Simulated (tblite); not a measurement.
**C2H3AlClF (SMILES C=[CH][Al]([F])[Cl]): IPEA1-xTB**

Aim: the energy change on altering one bond length of C2H3AlClF at IPEA1-xTB, from 2 runs. Input form: a Python script.

Program for the calculation: tblite 0.8.0.

29 further runs of the same task are left out: 29 set aside as unsound or not needed.

**1. The structure to begin with**

C2H3AlClF: 8 atoms, total charge 0, spin state singlet. SMILES: `C=[CH][Al]([F])[Cl]`. The shape comes from GFN2-xTB, which is rough for such elements, and wasn't checked as a minimum. This is one conformer, not always the lowest.

Bond lengths: C1–C2 1.330 Å, C2–Al3 1.971 Å, Al3–F4 1.655 Å, Al3–Cl5 2.027 Å, C1–H6 1.082 Å, C1–H7 1.081 Å, C2–H8 1.087 Å. Angles: C1–C2–Al3 120.9°, C2–Al3–F4 117.1°, C2–Al3–Cl5 124.7°, F4–Al3–Cl5 118.3°, C1–C2–H8 118.7°, Al3–C2–H8 120.4°, C2–C1–H6 122.8°, C2–C1–H7 121.5°, H6–C1–H7 115.7°.

**2. Energy and gradient at IPEA1-xTB**

input.xyz reads:

```xyz
8

C      0.642750    -0.043480     1.282220
C      0.030950    -0.680290     0.288060
Al    -0.607670     0.297520    -1.299080
F     -1.346840    -0.590080    -2.483990
Cl    -0.422290     2.296910    -1.572560
H      1.006190    -0.548990     2.167250
H      0.808350     1.023920     1.251330
H     -0.111440    -1.755510     0.366770
```

script.py reads:

```python
import json
import numpy as np
from tblite.interface import Calculator
from tblite.interface import symbols_to_numbers

symbols = list(map(str, np.loadtxt("input.xyz", skiprows=2, usecols=0, dtype=str, ndmin=1)))
numbers = np.array(symbols_to_numbers(symbols))
positions = np.loadtxt("input.xyz", skiprows=2, usecols=(1, 2, 3), ndmin=2) / 0.529177210903

tb = Calculator("IPEA1-xTB", numbers, positions, charge=0, uhf=0)
tb.set("verbosity", 0)
tb.set("accuracy", 0.1)
tb.add("spin-polarization", 1.0)
wfn = tb.singlepoint()

print(f"Energy: {wfn.get('energy') * 27.211386:.8f} eV")
eps = np.atleast_2d(wfn.get("orbital-energies")) * 27.211386
occ = np.atleast_2d(wfn.get("orbital-occupations"))
filled = occ.sum(axis=0) if eps.shape[0] == 1 else occ[0]
homo = np.nonzero(filled > 0.5)[0].max()
print("  MO   occupation   energy/eV")
for i in range(max(0, homo - 4), min(eps.shape[1], homo + 5)):
    print(f"{i + 1:4d} {filled[i]:10.4f} {eps[0, i]:12.4f}")
mu = wfn.get("dipole") * 2.541746
print(f"dipole: {np.linalg.norm(mu):.4f} D, components " + " ".join(f"{c:.4f}" for c in mu))
q = wfn.get("charges")
g = wfn.get("gradient")
print("atom     charge      dE/dx        dE/dy        dE/dz   (Eh/bohr)")
for i, s in enumerate(symbols):
    print(f"{s:<2}{i + 1:<3} {q[i]:9.4f} {g[i, 0]:12.7f} {g[i, 1]:12.7f} {g[i, 2]:12.7f}")
print(f"gradient norm {np.linalg.norm(g):.6f} Eh/bohr")
out = {k: np.asarray(wfn.get(k)).tolist() for k in ("energy", "gradient", "charges", "dipole", "orbital-energies", "orbital-occupations")}
out.update(symbols=symbols, positions=(positions * 0.529177210903).tolist())
json.dump(out, open("results.json", "w"))
```

The run is started by

```sh
$ python script.py
```

Standard output:

```text
Energy: -482.05552013 eV
  MO   occupation   energy/eV
  10     1.0000     -14.0387
  11     1.0000     -13.7408
  12     1.0000     -13.5388
  13     1.0000     -12.6274
  14     1.0000     -12.2734
  15     0.0000      -6.5413
  16     0.0000      -6.2286
  17     0.0000      -5.6731
  18     0.0000      -2.8636
dipole: 3.8558 D, components 1.3626 -1.6208 3.2223
atom     charge      dE/dx        dE/dy        dE/dz   (Eh/bohr)
C 1     -0.0379   -0.0005720    0.0008528   -0.0012829
C 2     -0.0602    0.0091052   -0.0067394    0.0201569
Al3      0.3635   -0.0057878    0.0151764   -0.0165031
F 4     -0.2999   -0.0001501   -0.0047933    0.0012366
Cl5     -0.1196    0.0016346   -0.0010420    0.0036325
H 6      0.0566   -0.0016566    0.0003081   -0.0034219
H 7      0.0478   -0.0026384   -0.0051061   -0.0035530
H 8      0.0498    0.0000649    0.0013435   -0.0002650
gradient norm 0.034308 Eh/bohr
```

Run time: 0.38 s. Hardware: 1 thread of Intel Xeon at 2.50GHz (Skylake/Cascade Lake), shared host.

**3. The distorted shape, same level**

run.py reads:

```python
import json
import numpy as np
from tblite.interface import Calculator

symbols = ["C", "C", "Al", "F", "Cl", "H", "H", "H"]
numbers = np.array([6, 6, 13, 9, 17, 1, 1, 1])
positions = np.array([  # bohr
    [1.424171, 0.169463, 2.758959],
    [0.268037, -1.033933, 0.880268],
    [-0.938780, 0.813860, -2.118991],
    [-2.545159, -1.115090, -4.694061],
    [-0.588463, 4.592159, -2.635794],
    [2.110973, -0.785812, 4.431423],
    [1.737110, 2.186557, 2.700585],
    [-0.001041, -3.065805, 1.029009],
])

calc = Calculator("IPEA1-xTB", numbers, positions, charge=0, uhf=0)
calc.set("accuracy", 0.1)
calc.add("spin-polarization", 1.0)
sp = calc.singlepoint()

print(f"total energy: {sp.get('energy') * 627.5095:.8f} kcal/mol")
eps = np.atleast_2d(sp.get("orbital-energies")) * 27.211386
occ = np.atleast_2d(sp.get("orbital-occupations"))
filled = occ.sum(axis=0) if eps.shape[0] == 1 else occ[0]
homo = np.nonzero(filled > 0.5)[0].max()
print(f"HOMO {eps[0, homo]:.4f} eV")
if homo + 1 < eps.shape[1]:
    print(f"LUMO {eps[0, homo + 1]:.4f} eV, gap {eps[0, homo + 1] - eps[0, homo]:.4f} eV")
mu = sp.get("dipole") * 2.541746
print(f"Dipole moment: {np.linalg.norm(mu):.4f} D, components " + " ".join(f"{c:.4f}" for c in mu))
q = sp.get("charges")
g = sp.get("gradient")
print("atom     charge      dE/dx        dE/dy        dE/dz   (Eh/bohr)")
for i, s in enumerate(symbols):
    print(f"{s:<2}{i + 1:<3} {q[i]:9.4f} {g[i, 0]:12.7f} {g[i, 1]:12.7f} {g[i, 2]:12.7f}")
print(f"gradient norm {np.linalg.norm(g):.6f} Eh/bohr")
out = {k: np.asarray(sp.get(k)).tolist() for k in ("energy", "gradient", "charges", "dipole", "orbital-energies", "orbital-occupations")}
out.update(symbols=symbols, positions=(positions * 0.529177210903).tolist())
json.dump(out, open("results.json", "w"))
```

The run is started by

```sh
$ python run.py
```

Standard output:

```text
------------------------------------------------------------
  cycle        total energy    energy error   density error
------------------------------------------------------------
      1     -17.62032696796  -1.7782203E+01   3.6854406E-01
      2     -17.69195434587  -7.1627378E-02   2.0087744E-01
      3     -17.63926389646   5.2690449E-02   1.0586051E-01
      4     -17.67932923837  -4.0065342E-02   5.1764088E-02
      5     -17.70067647186  -2.1347233E-02   7.5868748E-03
      6     -17.70109305870  -4.1658684E-04   2.0701950E-03
      7     -17.70111774907  -2.4690377E-05   4.5755236E-04
      8     -17.70111819071  -4.4163985E-07   2.9886895E-04
      9     -17.70111873611  -5.4539759E-07   3.8284915E-05
     10     -17.70111873913  -3.0199203E-09   4.9203631E-06
     11     -17.70111873933  -1.9709390E-10   6.8666868E-07
------------------------------------------------------------

 total:                                   0.026 sec
total energy: -11107.62016956 kcal/mol
HOMO -12.5010 eV
LUMO -7.0574 eV, gap 5.4436 eV
Dipole moment: 5.0953 D, components 2.1300 -0.9448 4.5313
atom     charge      dE/dx        dE/dy        dE/dz   (Eh/bohr)
C 1     -0.0336    0.0012645   -0.0011577    0.0030173
C 2     -0.0484    0.0082689   -0.0015485    0.0168271
Al3      0.3622    0.0121173    0.0335401    0.0132249
F 4     -0.3519   -0.0209784   -0.0278483   -0.0327841
Cl5     -0.1009    0.0024396    0.0012878    0.0044817
H 6      0.0642   -0.0010546    0.0006273   -0.0023595
H 7      0.0530   -0.0027261   -0.0051548   -0.0036993
H 8      0.0555    0.0006690    0.0002540    0.0012919
gradient norm 0.064712 Eh/bohr
```

Wall time 0.33 s (1 thread of Intel Xeon at 2.50GHz (Skylake/Cascade Lake), shared host).

**4. What came out**

Level: IPEA1-xTB.

| quantity | value |
| --- | --- |
| first shape: total energy | -17.71521 Eh |
| first shape: dipole moment | 3.86 D |
| first shape: HOMO energy | -12.27 eV |
| first shape: LUMO energy | -6.54 eV |
| first shape: HOMO–LUMO gap | 5.73 eV |
| first shape: largest force on an atom | 1.191 eV/Å |
| distorted shape: total energy | -17.70112 Eh |
| distorted shape: dipole moment | 5.10 D |
| distorted shape: HOMO energy | -12.50 eV |
| distorted shape: LUMO energy | -7.06 eV |
| distorted shape: HOMO–LUMO gap | 5.44 eV |
| distorted shape: largest force on an atom | 2.461 eV/Å |
| energy change with the Al3–F4 bond stretched from 1.655 to 1.903 Å | 0.384 eV |

With the Al3–F4 bond stretched from 1.655 to 1.903 Å the energy rises by 0.38 eV (37.0 kJ/mol). The first shape isn't relaxed at this level, so the change isn't measured from a minimum. The largest force (first shape) is 1.19 eV/Å: the shape isn't a stationary point for this species at this level.
